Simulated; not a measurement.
# MnGa4: the cost of one run

Program: an electronic-structure code. Level of theory: DFT PBE, scalar-relativistic, plane waves, PAW. These are calculated values, not measurements.

## Step 1: The starting structure

Symmetry: P6/mmm, No. 191, hexagonal system. The conventional cell has a = 4.041 Å, b = 4.041 Å, c = 6.152 Å, α = 90.00°, β = 90.00°, γ = 120.00°. Around Mn (site symmetry 6/mmm) lie 2 Ga at 3.08 Å. Ga (site symmetry 6/mmm) has 6 Ga at 2.02 Å as nearest neighbours. Ga (site symmetry mmm) is surrounded by 6 Ga at 2.02 Å.

Coordinates:

```
CELL_PARAMETERS angstrom
4.04138 0.00000 0.00000
-2.02069 3.49994 0.00000
0.00000 0.00000 6.15211
ATOMIC_POSITIONS crystal
Mn 0.00000 0.00000 0.00000
Ga 0.00000 0.00000 0.50000
Ga 0.50000 0.00000 0.50000
Ga 0.00000 0.50000 0.50000
Ga 0.50000 0.50000 0.50000
```

A structure generator made this guess: random cell by space group and Wyckoff sites (P6/mmm, No. 191). Its size is a rough estimate.

## Step 2: The guess as it stands, on a coarse mesh

input.yaml

```yaml
crystal:
  lattice:
    - [4.04137782, 0.0, 0.0]
    - [-2.02068891, 3.49993586, 0.0]
    - [0.0, 0.0, 6.15210631]
  atoms:
    - { symbol: Mn, position: [0.0, 0.0, 0.0], spin: 4.0 }
    - { symbol: Ga, position: [0.0, 0.0, 0.5] }
    - { symbol: Ga, position: [0.5, 0.0, 0.5] }
    - { symbol: Ga, position: [0.0, 0.5, 0.5] }
    - { symbol: Ga, position: [0.5, 0.5, 0.5] }
basis:
  ecutwfc: 420
kpoints:
  mp_grid: { grid: [6, 6, 4] }
hamiltonian:
  xc: pbe
scf:
  occupations: { method: gaussian, width: 0.1 }
  lower_state_search: "off"
output:
  forces: true
  stress: true
  eigenvalues: true
  populations: true
magnetization:
  spin_polarized: true
```

Launch:

```
dft run input.yaml --threads 1 --pin off --max-ram 2560MiB --backend cpu --events-out ev --progress --plain --runs-dir out
```

What time and memory should one allow on 1 thread of AMD EPYC 9R45 (Zen 5), shared host?

About 4 s, with a peak of 0.48 GiB.
